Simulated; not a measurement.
# SrAl3O2: what a guessed cell relaxes into, part 2 of 3

Where does this trial cell of SrAl3O2 go when cell and atoms are let free?

DFT PBE, scalar-relativistic, plane waves, PAW. The steps go on from the part before.

## 4. Coarse relaxation

Input file input.yaml:

```yaml
crystal:
  lattice:
    - [5.29191743, 0.0, 0.0]
    - [-2.64595872, 4.58293493, 0.0]
    - [0.0, 0.0, 4.06074629]
  atoms:
    - { symbol: Sr, position: [0.0, 0.0, 0.0] }
    - { symbol: Al, position: [0.5, 0.0, 0.5] }
    - { symbol: Al, position: [0.5, 0.5, 0.5] }
    - { symbol: Al, position: [0.0, 0.5, 0.5] }
    - { symbol: O, position: [0.33333333, 0.66666667, 0.0] }
    - { symbol: O, position: [0.66666667, 0.33333333, 0.0] }
basis:
  ecutwfc: 420
kpoints:
  mp_grid: { grid: [6, 6, 4] }
hamiltonian:
  xc: pbe
scf:
  occupations: { method: gaussian, width: 0.1 }
  lower_state_search: "off"
output:
  forces: true
  stress: true
  eigenvalues: true
relax:
  adjacent_minimum: "off"
  f_tol: 0.04
  max_steps: 70
  cell: { stress_tol: 0.4 }
```

Started as:

```sh
$ dft run input.yaml --threads 1 --pin off --max-ram 2560MiB --backend cpu --events-out ev --progress --plain --runs-dir out
```

What it wrote:

```text
Warning: RAYON_NUM_THREADS=1 ignored (pool sized by the plan → 1); use --threads N
Engine: dft, x86_64-unknown-linux-gnu
Pseudopotentials: kind: paw
Pseudopotential: Sr, paw, valence charge 10, recommended cutoff 420 eV (normal), Sr.paw
Pseudopotential: Al, paw, valence charge 3, recommended cutoff 420 eV (normal), Al.paw
Pseudopotential: O, paw, valence charge 6, recommended cutoff 420 eV (normal), O.paw
Functional definition: PBE
  parameter kappa = 0.804
  parameter beta = 0.06672455060314922
  exchange = pbe_x(kappa = kappa, mu = beta*pi^2/3)
  correlation = pbe_c(beta = beta)
Crystal: 6 atoms, lattice volume = 98.483 Å³
Basis set: ecut = 420 eV, 1903 PW (Γ), exchange–correlation on 72×72×60 points (8 copies of the dense FFT grid, shifted against one another)
Bands: 22, of which v1, the nominal top of the filled ones, is band 16 counted from 1 (15 counted from 0)
Symmetry: 24 space group operations
Space group: P6/mmm (ITA 191), of the structure as read, at distance tolerance 4.6e-5 Å
k-points: 21 of 144
Non-local potential: Sr, projectors of the file, l = 0: 3, l = 1: 2, l = 2: 2
Non-local potential: Al, projectors of the file, l = 0: 2, l = 1: 2, l = 2: 1
Non-local potential: O, projectors of the file, l = 0: 2, l = 1: 2, l = 2: 1
PAW form: soft (Blöchl's): semilocal exchange-correlation on the pseudo side does not see the compensation charge
PAW one-centre angular grid: Sr, 110 points (default); XC on 64 Gauss nodes
PAW one-centre angular grid: Al, 110 points (default); XC on 64 Gauss nodes
PAW one-centre angular grid: O, 110 points (default); XC on 64 Gauss nodes
Initial density: superposition of atomic densities (neutral atoms: chi_scale 0, normalization atom), corrected by the library's trained network
Initial wavefunctions: pseudopotential atomic-orbital guess
Functional: x = pbe(κ = 0.804, μ = 0.2195149727645171), c = pbe(β = 0.06672455060314922)
SCF iter   1: F=—  HF=-6291.377975 eV  |F-HF|=—  |Δ(HF+E_count)|=         —  Δρ=5.09e-3  dr2=3.35e-2  ethr=1.77e-3  ⟨swp⟩=8.3  Hψ=2892  notcnv=0
preconditioner: auto → Resta (q_TF=auto, 2.250 Å⁻¹)  ε∞=4.1  [insulator: Δε(μ)=0.155 eV  Ē_g=11.364 eV  σ=0.100 eV  W_gap=0.68  n_scr=20 (ndim 8)  ℏωp=20.1 eV  f_vac=0.000  D(μ)=1.48/eV (n_scr^D=8)  ε∞_Penn≈4.1]
SCF iter   2: F=—  HF=-6291.373907 eV  |F-HF|=—  |Δ(HF+E_count)|=   4.07e-3  Δρ=2.86e-3  dr2=1.23e-2  ethr=1.08e-4  ⟨swp⟩=1.5  Hψ=701  notcnv=0  defer=1
SCF iter   3: F=—  HF=-6291.371730 eV  |F-HF|=—  |Δ(HF+E_count)|=   2.18e-3  Δρ=1.04e-3  dr2=1.06e-3  ethr=3.96e-5  ⟨swp⟩=2.1  Hψ=582  notcnv=0  defer=1
SCF iter   4: F=—  HF=-6291.371545 eV  |F-HF|=—  |Δ(HF+E_count)|=   1.85e-4  Δρ=1.82e-4  dr2=3.22e-5  ethr=3.40e-6  ⟨swp⟩=2.1  Hψ=586  notcnv=0  defer=1
SCF iter   5: F=—  HF=-6291.371392 eV  |F-HF|=—  |Δ(HF+E_count)|=   1.52e-4  Δρ=5.50e-5  dr2=3.65e-6  ethr=1.04e-7  ⟨swp⟩=2.5  Hψ=658  notcnv=0  defer=1
SCF iter   6: F=-6291.371392 eV  HF=-6291.371392 eV  |F-HF|=2.61e-9  |Δ(HF+E_count)|=   2.71e-7  Δρ=3.48e-6  dr2=1.73e-8  ethr=3.23e-10  ⟨swp⟩=9.4  Hψ=2841  notcnv=0
SCF 1 converged in 6 iterations: F = -6291.371392 eV  dr2 = 1.73e-8
relax step   1: F+E_penalty+E_count = -6291.37139212 eV  Δ(F+E_penalty+E_count) = +0.000e0 eV  max|allowed force component| = 1.311e-17 eV/Å  Δτ_max = 0.0000 Å  P = -5.814 GPa  Ω = 98.483 Å³  (6 SCF iters, dr2 threshold 1.00e-7 eV, accepted)
Crystal: 6 atoms, lattice volume = 92.014 Å³
Basis set: ecut = 420 eV, 1807 PW (Γ), exchange–correlation on 72×72×60 points (8 copies of the dense FFT grid, shifted against one another)
Initial density: handed on by an earlier stage of this run
Initial wavefunctions: those handed on with the density
iter 1 solved again at ethr=7.53e-4 eV; its pass at ethr=3.10e-3 eV (dr2=2.33e-1 eV) is discarded
SCF iter   1: F=—  HF=-6291.670511 eV  |F-HF|=—  |Δ(HF+E_count)|=         —  Δρ=9.82e-3  dr2=2.34e-1  ethr=7.53e-4  ⟨swp⟩=1.0  Hψ=3005  notcnv=0
preconditioner: auto → Kerker (q_TF=auto, 2.276 Å⁻¹)  [metal: Δε(μ)=0.042 eV  Ē_g=11.714 eV  σ=0.100 eV  W_gap=0.22  n_scr=20 (ndim 8)  ℏωp=20.8 eV  f_vac=0.000  D(μ)=2.66/eV (n_scr^D=20)]
SCF iter   2: F=—  HF=-6291.636195 eV  |F-HF|=—  |Δ(HF+E_count)|=   3.43e-2  Δρ=4.98e-3  dr2=8.32e-2  ethr=7.53e-4  ⟨swp⟩=1.0  Hψ=462  notcnv=0
preconditioner: auto → Resta (q_TF=auto, 2.276 Å⁻¹)  ε∞=4.2  [insulator: Δε(μ)=0.112 eV  Ē_g=11.740 eV  σ=0.100 eV  W_gap=0.51  n_scr=20 (ndim 8)  ℏωp=20.8 eV  f_vac=0.000  D(μ)=2.65/eV (n_scr^D=20)  ε∞_Penn≈4.2]
SCF iter   3: F=—  HF=-6291.611902 eV  |F-HF|=—  |Δ(HF+E_count)|=   2.43e-2  Δρ=9.82e-4  dr2=2.31e-3  ethr=2.68e-4  ⟨swp⟩=2.5  Hψ=633  notcnv=0
SCF iter   4: F=—  HF=-6291.611485 eV  |F-HF|=—  |Δ(HF+E_count)|=   4.17e-4  Δρ=3.33e-4  dr2=9.98e-5  ethr=7.46e-6  ⟨swp⟩=2.6  Hψ=833  notcnv=0  defer=1
SCF iter   5: F=—  HF=-6291.611388 eV  |F-HF|=—  |Δ(HF+E_count)|=   9.71e-5  Δρ=3.32e-5  dr2=6.59e-7  ethr=3.22e-7  ⟨swp⟩=2.6  Hψ=769  notcnv=0  defer=1
SCF iter   6: F=-6291.611388 eV  HF=-6291.611388 eV  |F-HF|=5.73e-9  |Δ(HF+E_count)|=   4.70e-7  Δρ=7.28e-6  dr2=4.85e-8  ethr=1.94e-9  ⟨swp⟩=8.9  Hψ=2409  notcnv=0
SCF 2 converged in 6 iterations: F = -6291.611388 eV  dr2 = 4.85e-8
relax step   2: F+E_penalty+E_count = -6291.61138812 eV  Δ(F+E_penalty+E_count) = -2.400e-1 eV  max|allowed force component| = 2.313e-17 eV/Å  Δτ_max = 0.0000 Å  P = -0.754 GPa  Ω = 92.014 Å³  energy of the carried Pulay correction = +1.191e-2 eV  (6 SCF iters, dr2 threshold 6.00e-7 eV, accepted)
Crystal: 6 atoms, lattice volume = 90.367 Å³
Basis set: ecut = 420 eV, 1783 PW (Γ), exchange–correlation on 72×72×60 points (8 copies of the dense FFT grid, shifted against one another)
iter 1 solved again at ethr=2.25e-4 eV; its pass at ethr=3.10e-3 eV (dr2=6.99e-2 eV) is discarded
SCF iter   1: F=—  HF=-6291.668459 eV  |F-HF|=—  |Δ(HF+E_count)|=         —  Δρ=5.29e-3  dr2=6.65e-2  ethr=2.25e-4  ⟨swp⟩=1.1  Hψ=2797  notcnv=0
preconditioner: auto → Kerker (q_TF=auto, 2.283 Å⁻¹)  [metal: Δε(μ)=0.036 eV  Ē_g=11.905 eV  σ=0.100 eV  W_gap=0.20  n_scr=20 (ndim 8)  ℏωp=21.0 eV  f_vac=0.000  D(μ)=2.82/eV (n_scr^D=20)]
SCF iter   2: F=—  HF=-6291.658616 eV  |F-HF|=—  |Δ(HF+E_count)|=   9.84e-3  Δρ=2.95e-3  dr2=2.53e-2  ethr=2.14e-4  ⟨swp⟩=1.0  Hψ=462  notcnv=0
SCF iter   3: F=—  HF=-6291.651423 eV  |F-HF|=—  |Δ(HF+E_count)|=   7.19e-3  Δρ=5.90e-4  dr2=9.95e-4  ethr=8.17e-5  ⟨swp⟩=2.0  Hψ=510  notcnv=0
SCF iter   4: F=—  HF=-6291.651199 eV  |F-HF|=—  |Δ(HF+E_count)|=   2.24e-4  Δρ=2.49e-4  dr2=7.68e-5  ethr=3.21e-6  ⟨swp⟩=2.5  Hψ=640  notcnv=0
SCF iter   5: F=—  HF=-6291.651092 eV  |F-HF|=—  |Δ(HF+E_count)|=   1.07e-4  Δρ=4.13e-5  dr2=1.34e-6  ethr=2.48e-7  ⟨swp⟩=2.4  Hψ=747  notcnv=0
SCF iter   6: F=-6291.651092 eV  HF=-6291.651092 eV  |F-HF|=2.88e-8  |Δ(HF+E_count)|=   8.32e-8  Δρ=8.86e-6  dr2=9.85e-8  ethr=1.94e-9  ⟨swp⟩=7.6  Hψ=2378  notcnv=0
SCF 3 converged in 6 iterations: F = -6291.651092 eV  dr2 = 9.85e-8
relax step   3: F+E_penalty+E_count = -6291.65109156 eV  Δ(F+E_penalty+E_count) = -3.970e-2 eV  max|allowed force component| = 1.850e-17 eV/Å  Δτ_max = 0.0000 Å  P = +0.995 GPa  Ω = 90.367 Å³  energy of the carried Pulay correction = +1.497e-2 eV  (6 SCF iters, dr2 threshold 6.00e-7 eV, accepted)
Crystal: 6 atoms, lattice volume = 91.553 Å³
Basis set: ecut = 420 eV, 1771 PW (Γ), exchange–correlation on 72×72×60 points (8 copies of the dense FFT grid, shifted against one another)
iter 1 solved again at ethr=7.91e-6 eV; its pass at ethr=3.10e-3 eV (dr2=2.45e-3 eV) is discarded
SCF iter   1: F=—  HF=-6291.656827 eV  |F-HF|=—  |Δ(HF+E_count)|=         —  Δρ=1.57e-3  dr2=2.62e-3  ethr=7.91e-6  ⟨swp⟩=2.0  Hψ=2974  notcnv=0
preconditioner: auto → Kerker (q_TF=auto, 2.278 Å⁻¹)  [metal: Δε(μ)=0.027 eV  Ē_g=11.925 eV  σ=0.100 eV  W_gap=0.15  n_scr=20 (ndim 8)  ℏωp=20.9 eV  f_vac=0.000  D(μ)=2.92/eV (n_scr^D=26)]
SCF iter   2: F=—  HF=-6291.656326 eV  |F-HF|=—  |Δ(HF+E_count)|=   5.02e-4  Δρ=9.40e-4  dr2=9.53e-4  ethr=7.91e-6  ⟨swp⟩=1.0  Hψ=462  notcnv=0
SCF iter   3: F=—  HF=-6291.656062 eV  |F-HF|=—  |Δ(HF+E_count)|=   2.64e-4  Δρ=1.46e-4  dr2=1.94e-5  ethr=3.07e-6  ⟨swp⟩=2.0  Hψ=596  notcnv=0
SCF iter   4: F=—  HF=-6291.655966 eV  |F-HF|=—  |Δ(HF+E_count)|=   9.58e-5  Δρ=3.07e-5  dr2=7.74e-7  ethr=6.27e-8  ⟨swp⟩=2.3  Hψ=736  notcnv=0
iter 5 did not close the SCF: its close was put off for the readings that it lacked (scf_convergence_deferred on its scf_iter line)
SCF iter   5: F=-6291.655967 eV  HF=-6291.655967 eV  |F-HF|=5.96e-9  |Δ(HF+E_count)|=   6.49e-8  Δρ=6.75e-6  dr2=4.00e-8  ethr=2.50e-9  ⟨swp⟩=2.7  Hψ=782  notcnv=0
SCF iter   6: F=-6291.655967 eV  HF=-6291.655967 eV  |F-HF|=5.43e-10  |Δ(HF+E_count)|=   1.14e-8  Δρ=1.15e-6  dr2=2.16e-9  ethr=1.29e-10  ⟨swp⟩=2.3  Hψ=1482  notcnv=0
SCF 4 converged in 6 iterations: F = -6291.655967 eV  dr2 = 2.16e-9
relax step   4: F+E_penalty+E_count = -6291.65596651 eV  Δ(F+E_penalty+E_count) = -4.875e-3 eV  max|allowed force component| = 9.252e-18 eV/Å  Δτ_max = 0.0000 Å  P = -0.073 GPa  Ω = 91.553 Å³  energy of the carried Pulay correction = +1.257e-2 eV  (6 SCF iters, dr2 threshold 6.00e-7 eV, accepted)
Basis set: ecut = 420 eV, 1771 PW (Γ), exchange–correlation on 72×72×50 points (8 copies of the dense FFT grid, shifted against one another)
Initial wavefunctions: pseudopotential atomic-orbital guess (no wavefunctions were taken with the density)
iter 1 solved again at ethr=5.21e-6 eV; its pass at ethr=3.10e-3 eV (dr2=1.61e-3 eV) is discarded
SCF iter   1: F=—  HF=-6291.650976 eV  |F-HF|=—  |Δ(HF+E_count)|=         —  Δρ=3.05e-4  dr2=1.04e-5  ethr=5.21e-6  ⟨swp⟩=2.7  Hψ=3878  notcnv=0
eigensolver tolerance schedule: the retry pair's looser diagonalisation over-reported the residual by 154.84 of it (diagonalisation noise at 0.35 of the residual, at the tolerance the schedule requests for it); recorded, not acted on — ethr = c·dr2/N_el stays at c = 1.0e-1
preconditioner: auto → Kerker (q_TF=auto, 2.278 Å⁻¹)  [metal: Δε(μ)=0.019 eV  Ē_g=11.921 eV  σ=0.100 eV  W_gap=0.10  n_scr=20 (ndim 8)  ℏωp=20.9 eV  f_vac=0.000  D(μ)=2.94/eV (n_scr^D=26)]
SCF iter   2: F=—  HF=-6291.650847 eV  |F-HF|=—  |Δ(HF+E_count)|=   1.29e-4  Δρ=1.52e-4  dr2=2.26e-6  ethr=3.34e-8  ⟨swp⟩=2.1  Hψ=767  notcnv=0
SCF iter   3: F=—  HF=-6291.650860 eV  |F-HF|=—  |Δ(HF+E_count)|=   1.32e-5  Δρ=1.63e-5  dr2=3.06e-8  ethr=7.30e-9  ⟨swp⟩=2.0  Hψ=756  notcnv=0
iter 4 did not close the SCF: its close was put off for the readings that it lacked (scf_convergence_deferred on its scf_iter line)
SCF iter   4: F=-6291.650860 eV  HF=-6291.650860 eV  |F-HF|=2.03e-10  |Δ(HF+E_count)|=   1.58e-7  Δρ=1.59e-6  dr2=1.49e-9  ethr=9.88e-11  ⟨swp⟩=2.0  Hψ=769  notcnv=0
iter 5 did not close the SCF: its close was put off for the readings that it lacked (scf_convergence_deferred on its scf_iter line)
SCF iter   5: F=-6291.650860 eV  HF=-6291.650860 eV  |F-HF|=6.73e-11  |Δ(HF+E_count)|=  6.07e-10  Δρ=2.50e-7  dr2=1.25e-10  ethr=4.80e-12  ⟨swp⟩=2.4  Hψ=747  notcnv=0
SCF iter   6: F=-6291.650860 eV  HF=-6291.650860 eV  |F-HF|=1.82e-12  |Δ(HF+E_count)|=  2.64e-11  Δρ=7.22e-8  dr2=5.97e-12  ethr=1.00e-12  ⟨swp⟩=2.5  Hψ=1466  notcnv=0
SCF 5 converged in 6 iterations: F = -6291.650860 eV  dr2 = 5.97e-12
relax step   5: F+E_penalty+E_count = -6291.65085996 eV  Δ(F+E_penalty+E_count) = +5.107e-3 eV  max|allowed force component| = 2.236e-17 eV/Å  Δτ_max = 0.0000 Å  P = -0.195 GPa  Ω = 91.553 Å³  stress off target by 2.59e-1 GPa  SCF on the basis re-selected at this cell (its energy is not comparable with the rows above)  (6 SCF iters)
basis re-selected at this cell: Δ(F+E_penalty+E_count) = +5.107e-3 eV, ΔP = -0.122 GPa vs the last step (what re-selecting the basis moved, of the pressure what is left beyond the Pulay correction that the steps carried, after the strain that the cell walked since its last selection, with what the two solves' SCF thresholds leave and, on support functions, any second-order correction that the steps lacked; it is no measure of the basis error at this ecutwfc). The dense FFT grid was sized anew with the basis: this SCF ran on 36×36×25 points, the steps before it on 36×36×30, so part of this shift can come from that change (see relax.cell in the input reference). This SCF's stress stands 2.59e-1 GPa from its target on what of the cell is left free (relax.cell.stress_tol is 4.00e-1 GPa) and its largest allowed force component is 2.24e-17 eV/Å (relax.f_tol is 4.00e-2 eV/Å): within both
SCF converged after 6 iterations
Free energy (F): -6291.650860 eV
Harris-Foulkes:  -6291.650860 eV  (|F-HF|=1.82e-12)
Internal energy: -6291.636174 eV  (E = F + TS)
E sigma→0 (E₀):  -6291.643517 eV
Entropy (-TS):   -0.014686 eV (-2.448 meV/atom)
Fermi energy:    8.973102 eV
--- Per-component energies (eV) ---
  E_band       = -51.335925
  E_kinetic    = 660.586834
  E_local      = -1364.361886  (includes V_loc(G=0)·N_el)
  E_nonlocal   = 328.787011
  E_hartree    = 441.012708
  E_xc         = -440.805129
  E_vxc        = -438.212522  (∫ρ·V_xc dr)
  E_paw        = -4410.317057  (= ΣΔE_a)
  E_vpaw       = -120.165374  (= ΣTr[D̂ρ^β])
  E_aug_tail   = 0.004607  (compensation charges beyond the density's cutoff)
  E_ewald      = -1506.543262
  E_smearing   = -0.014686  (= −TS)
  E_closure    = 0.000000  (closes the sum)
  Σ components = -6291.650860   (vs F -6291.650860, Δ=0.00e0)
--- Forces (eV/Å), atoms counted from 1 ---
  atom   1  Sr    -0.00000000     0.00000000     0.00000000
  atom   2  Al    -0.00000000     0.00000000     0.00000000
  atom   3  Al     0.00000000    -0.00000000     0.00000000
  atom   4  Al    -0.00000000     0.00000000     0.00000000
  atom   5  O      0.00000000     0.00000000     0.00000000
  atom   6  O     -0.00000000    -0.00000000     0.00000000
  max |Σ_I F_I| component: 4.63e-18 eV/Å
--- Stress (GPa, compression-positive) ---
       -0.163246       0.000000       0.000000
        0.000000      -0.163246       0.000000
        0.000000       0.000000      -0.259485
  P = ⅓ Tr σ = -0.1953 GPa (-1.953 kbar)
--- Band table (eV; the first three rows and the last of 21) ---
  k-point 0: bands = ["-26.1570", "-10.0446", "-9.4305", "-8.3610", "-8.3610", "-7.9917", "2.2565", "2.6594", "2.6594", "3.6502", "4.5331", "4.8386", "4.8386", "7.6449", "9.2284", "9.2284", "10.1332", "10.2258", "10.2258", "12.3410", "12.9025", "12.9025"]
  k-point 1: bands = ["-26.1410", "-9.9325", "-9.3718", "-8.3258", "-8.3258", "-8.2403", "0.7116", "3.0308", "3.0308", "3.2068", "5.0484", "5.0484", "5.6962", "7.9651", "7.9651", "9.0588", "9.0588", "9.7761", "11.0897", "12.0136", "13.7009", "13.7009"]
  k-point 2: bands = ["-26.1250", "-9.8107", "-9.3113", "-8.4790", "-8.2901", "-8.2901", "-0.1346", "2.4015", "3.5225", "3.5225", "5.3979", "5.3979", "6.9231", "6.9231", "7.8884", "7.8884", "7.9901", "9.2361", "11.7207", "13.5166", "13.5166", "14.0572"]
  k-point 20: bands = ["-26.1240", "-9.6713", "-9.6713", "-8.4585", "-8.1723", "-8.1723", "0.7870", "0.7870", "3.2413", "4.5059", "4.5059", "5.6948", "5.7035", "7.0420", "7.0420", "10.9414", "10.9414", "11.4667", "11.4667", "12.8718", "12.8928", "14.3821"]
--- Relaxed structure (4 steps of the walk, 4 accepted, 1 SCFs on fresh bases) ---
  F+E_penalty+E_count = -6291.65085996 eV   max|allowed force component| = 2.236e-17 eV/Å   (the final SCF, on the basis selected at the relaxed cell)
  cell:  # Å, volume = 91.5531 Å³
    - [5.336664864322398, 2.911161091135506e-9, 0.0]
    - [-2.668332434682339, 4.621687342531452, 0.0]
    - [0.0, 0.0, 3.711953177768833]
  atoms:
    - { symbol: Sr, position: [-1.79903271905156e-34, -6.537057729169112e-35, 0.0] }
    - { symbol: Al, position: [0.5, 0.0, 0.5] }
    - { symbol: Al, position: [0.5, 0.49999999999999994, 0.5] }
    - { symbol: Al, position: [0.0, 0.5, 0.5] }
    - { symbol: O, position: [0.33333333333333326, 0.6666666666666665, 0.0] }
    - { symbol: O, position: [0.6666666666666665, 0.3333333333333333, 0.0] }
```

It took 22 s on 1 thread of Intel Xeon at 2.70GHz, shared host; peak memory 0.4 GiB.

The steps of the relaxation:

| step | energy from step 1 (eV/cell) | largest force component (eV/Å) | pressure (GPa) | volume (Å³) |
| --- | --- | --- | --- | --- |
| 1 | 0.0000 | 0.0000 | -5.81 | 98.48 |
| 2 | -0.2400 | 0.0000 | -0.75 | 92.01 |
| 3 | -0.2797 | 0.0000 | 0.99 | 90.37 |
| 4 | -0.2846 | 0.0000 | -0.07 | 91.55 |
| 5 | -0.2795 | 0.0000 | -0.20 | 91.55 |

Step 1 is the start. Step 5 repeats the geometry before it on a plane-wave basis chosen anew for that cell, so its energy need not be comparable with the rows above.

|  | before | after | change |
| --- | --- | --- | --- |
| a (Å) | 5.292 | 5.337 | +0.8 % |
| b (Å) | 5.292 | 5.337 | +0.8 % |
| c (Å) | 4.061 | 3.712 | -8.6 % |
| volume (Å³/atom) | 16.41 | 15.26 | -7.0 % |
| shortest distance (Å) | 2.541 | 2.412 | -5.1 % |
| space group (0.01 Å) | P6/mmm | P6/mmm | same |

Forces and stress were held to the start's 24 operations: a distortion of lower symmetry was not tested.

## 5. Another rough relaxation

The end of the coarse run is made exact in the group found at a tolerance of 0.06 Å and reduced to its primitive cell.

Input file input.yaml:

```yaml
crystal:
  lattice:
    - [5.3366648643, 0.0, 0.0]
    - [-2.6683324322, 4.621687344, 0.0]
    - [0.0, 0.0, 3.7119531778]
  atoms:
    - { symbol: Sr, position: [0.0, 0.0, 0.0] }
    - { symbol: Al, position: [0.5, 0.0, 0.5] }
    - { symbol: Al, position: [0.5, 0.5, 0.5] }
    - { symbol: Al, position: [0.0, 0.5, 0.5] }
    - { symbol: O, position: [0.3333333333, 0.6666666667, 0.0] }
    - { symbol: O, position: [0.6666666667, 0.3333333333, 0.0] }
basis:
  ecutwfc: 420
kpoints:
  mp_grid: { grid: [6, 6, 6] }
hamiltonian:
  xc: pbe
scf:
  occupations: { method: gaussian, width: 0.1 }
  lower_state_search: "off"
output:
  forces: true
  stress: true
  eigenvalues: true
relax:
  adjacent_minimum: "off"
  f_tol: 0.04
  max_steps: 70
  cell: { stress_tol: 0.4 }
```

Started as:

```sh
$ dft run input.yaml --threads 1 --pin off --max-ram 2560MiB --backend cpu --events-out ev --progress --plain --runs-dir out
```

What it wrote, shortened:

```text
[...]
relax step   3: F+E_penalty+E_count = -6291.69346728 eV  Δ(F+E_penalty+E_count) = +5.983e-4 eV  max|allowed force component| = 7.787e-17 eV/Å  Δτ_max = 0.0000 Å  P = -0.025 GPa  Ω = 91.252 Å³  stress off target by 1.13e-1 GPa  SCF on the basis re-selected at this cell (its energy is not [...]
SCF converged after 6 iterations
Free energy (F): -6291.693467 eV
[...]
E sigma→0 (E₀):  -6291.689976 eV
[...]
  atoms:
    - { symbol: Sr, position: [1.919184983951162e-35, 1.4324604178199854e-35, 1.1259666459659504e-38] }
    - { symbol: Al, position: [0.5, 1.9125457243313721e-28, 0.49999999999999994] }
    - { symbol: Al, position: [0.5, 0.5, 0.49999999999999994] }
    - { symbol: Al, position: [1.200546665983871e-20, 0.5, 0.49999999999999994] }
    - { symbol: O, position: [0.33333333333333326, 0.6666666666666667, 5.416677968589101e-35] }
    - { symbol: O, position: [0.6666666666666667, 0.3333333333333333, -4.81482486096809e-35] }
```

Wall time 18 s (1 thread of Intel Xeon at 2.70GHz, shared host); peak memory 0.39 GiB.

## 6. Spin check on a coarse mesh

Input file input.yaml:

```yaml
crystal:
  lattice:
    - [5.3363627083, 0.0, 0.0]
    - [-2.6681813541, 4.6214256692, 0.0]
    - [0.0, 0.0, 3.7001695658]
  atoms:
    - { symbol: Sr, position: [0.0, 0.0, 0.0] }
    - { symbol: Al, position: [0.5, 0.0, 0.5] }
    - { symbol: Al, position: [0.5, 0.5, 0.5] }
    - { symbol: Al, position: [0.0, 0.5, 0.5] }
    - { symbol: O, position: [0.3333333333, 0.6666666667, 0.0], spin: 1.0 }
    - { symbol: O, position: [0.6666666667, 0.3333333333, 0.0], spin: 1.0 }
basis:
  ecutwfc: 420
kpoints:
  mp_grid: { grid: [6, 6, 6] }
hamiltonian:
  xc: pbe
scf:
  occupations: { method: gaussian, width: 0.1 }
  lower_state_search: "off"
output:
  forces: true
  stress: true
  eigenvalues: true
  populations: true
magnetization:
  spin_polarized: true
```

Started as:

```sh
$ dft run input.yaml --threads 1 --pin off --max-ram 2560MiB --backend cpu --events-out ev --progress --plain --runs-dir out
```

What it wrote, shortened:

```text
[...]
SCF converged after 15 iterations
Magnetization: -0.0000 μB (15.5000 up, 15.5000 down)
Absolute magnetization: 0.0000 μB (∫|ρ↑−ρ↓|, with the PAW one-centre terms)
Spin contamination: 0.0000 ħ² per cell (⟨S²⟩ above its minimum at these occupations)
[...]
        0.000000       0.000000      -0.112821
  P = ⅓ Tr σ = -0.0251 GPa (-0.251 kbar)
--- Band table (eV; the first three rows and the last of 56) ---
[... band rows left out ...]
[...]
--- Löwdin populations: 6 sites ---
  site symbol       q [e]    m [muB]
     0     Sr      8.1851     0.0000
     1     Al      2.9026    -0.0000
     2     Al      2.9026    -0.0000
     3     Al      2.9026    -0.0000
     4      O      6.7776    -0.0000
     5      O      6.7776    -0.0000
  spilling = 0.017799 (of n_electrons = 31.000000)
```

Wall time 17 s (1 thread of Intel Xeon at 2.70GHz, shared host); peak memory 0.42 GiB.

By site:

```csv
atom,Löwdin electrons
Sr1,8.19
Al2,2.90
Al3,2.90
Al4,2.90
O5,6.78
O6,6.78
```

The Löwdin counts miss 0.55 of the 31 electrons, which the atomic orbitals do not span, so they are no charges.

The same cell is solved with trial moments on O. The largest site moment that stays is 0.00 μB and the cell's total 0.00 μB. The workflow keeps spin only above 0.25 μB on a site, so the next run goes without spin.

(Part 2 of 3 ends here.)
